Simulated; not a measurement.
# CuSe2: a trial structure relaxed

Where does CuSe2 go from the start given, AlB2 type (P6/mmm, No. 191)?

Computed with an electronic-structure code (DFT PBE, scalar-relativistic, plane waves, PAW, unless a step's input says otherwise).

## (1) The structure to begin with

It takes space group P6/mmm (No. 191, hexagonal). Conventional cell: a = 3.930 Å, b = 3.930 Å, c = 4.244 Å, α = 90.00°, β = 90.00°, γ = 120.00°. Cu (site symmetry 6/mmm) is surrounded by 12 Se at 3.11 Å. Se (site symmetry -6m2) is surrounded by 3 Se at 2.27 Å and 6 Cu at 3.11 Å.

Structure file:

```cif
data_structure
_symmetry_space_group_name_H-M 'P 1'
_symmetry_Int_Tables_number 1
_cell_length_a 3.9303
_cell_length_b 3.9303
_cell_length_c 4.2437
_cell_angle_alpha 90.000
_cell_angle_beta 90.000
_cell_angle_gamma 120.000
_cell_volume 56.77
loop_
_atom_site_label
_atom_site_type_symbol
_atom_site_fract_x
_atom_site_fract_y
_atom_site_fract_z
_atom_site_occupancy
Cu1 Cu 0.00000 0.00000 0.00000 1
Se1 Se 0.33333 0.66667 0.50000 1
Se2 Se 0.66667 0.33333 0.50000 1
```

This is candidate A: AlB2 type (P6/mmm, No. 191).

## (2) A first look at the start (candidate A)

Input file input.yaml:

```yaml
crystal:
  lattice:
    - [3.9303411497, 0.0, 0.0]
    - [-1.9651705749, 3.4037752812, 0.0]
    - [0.0, 0.0, 4.2437238328]
  atoms:
    - { symbol: Cu, position: [0.0, 0.0, 0.0], spin: 1.0 }
    - { symbol: Se, position: [0.3333333333, 0.6666666667, 0.5] }
    - { symbol: Se, position: [0.6666666667, 0.3333333333, 0.5] }
basis:
  ecutwfc: 420
kpoints:
  mp_grid: { grid: [6, 6, 4] }
hamiltonian:
  xc: pbe
scf:
  occupations: { method: gaussian, width: 0.1 }
  lower_state_search: "off"
output:
  forces: true
  stress: true
  eigenvalues: true
  populations: true
magnetization:
  spin_polarized: true
```

Launch:

```
dft run input.yaml --threads 1 --pin off --max-ram 2560MiB --backend cpu --events-out ev --progress --plain --runs-dir out
```

What it wrote, cut to the lines that bear on the results:

```text
[...]
SCF converged after 18 iterations
Magnetization: -0.0000 μB (25.5000 up, 25.5000 down)
Absolute magnetization: 0.0000 μB (∫|ρ↑−ρ↓|, with the PAW one-centre terms)
Spin contamination: 0.0000 ħ² per cell (⟨S²⟩ above its minimum at these occupations)
Per-site moments (μB) at R_I (Å): [(-1.9121021106154343e-7, 1.281507572729431), (-1.34291244063011e-6, 0.9360382023271863), (-1.3429124407953566e-6, 0.9360382023271863)]
Free energy (F): -17558.905220 eV
[...]
E sigma→0 (E₀):  -17558.899076 eV
Entropy (-TS):   -0.012288 eV (-4.096 meV/atom)
Fermi energy:    11.998540 eV
[...]
--- Forces (eV/Å), atoms counted from 1 ---
  atom   1  Cu     0.00000000     0.00000000     0.00000000
  atom   2  Se    -0.00000000     0.00000000     0.00000000
  atom   3  Se     0.00000000    -0.00000000     0.00000000
[...]
--- Stress (GPa, compression-positive) ---
       40.254706      -0.000000       0.000000
       -0.000000      40.254706       0.000000
        0.000000       0.000000      -6.009198
  P = ⅓ Tr σ = 24.8334 GPa (248.334 kbar)
--- Band table (eV; the first three rows and the last of 42) ---
[...]
--- Löwdin populations: 3 sites ---
  site symbol       q [e]    m [muB]
     0     Cu     18.7230     0.0000
     1     Se     15.9845    -0.0000
     2     Se     15.9845    -0.0000
  spilling = 0.006039 (of n_electrons = 51.000000)
```

It took 11 s on 1 thread of Intel Xeon Platinum 8259CL at 2.50GHz (Skylake/Cascade Lake), shared host; peak memory 0.42 GiB.

By site:

```
atom  Löwdin electrons
 Cu1             18.72
 Se2             15.98
 Se3             15.98
```

The Löwdin counts miss 0.31 of the 51 electrons, which the atomic orbitals do not span, so they are no charges.

The probe gives pressure 24.8 GPa, largest force 0.00 eV/Å, gap on this mesh none (metal). Stress or forces are large, so a loose relaxation on a coarse mesh comes first.

[end of part 1 of 3]
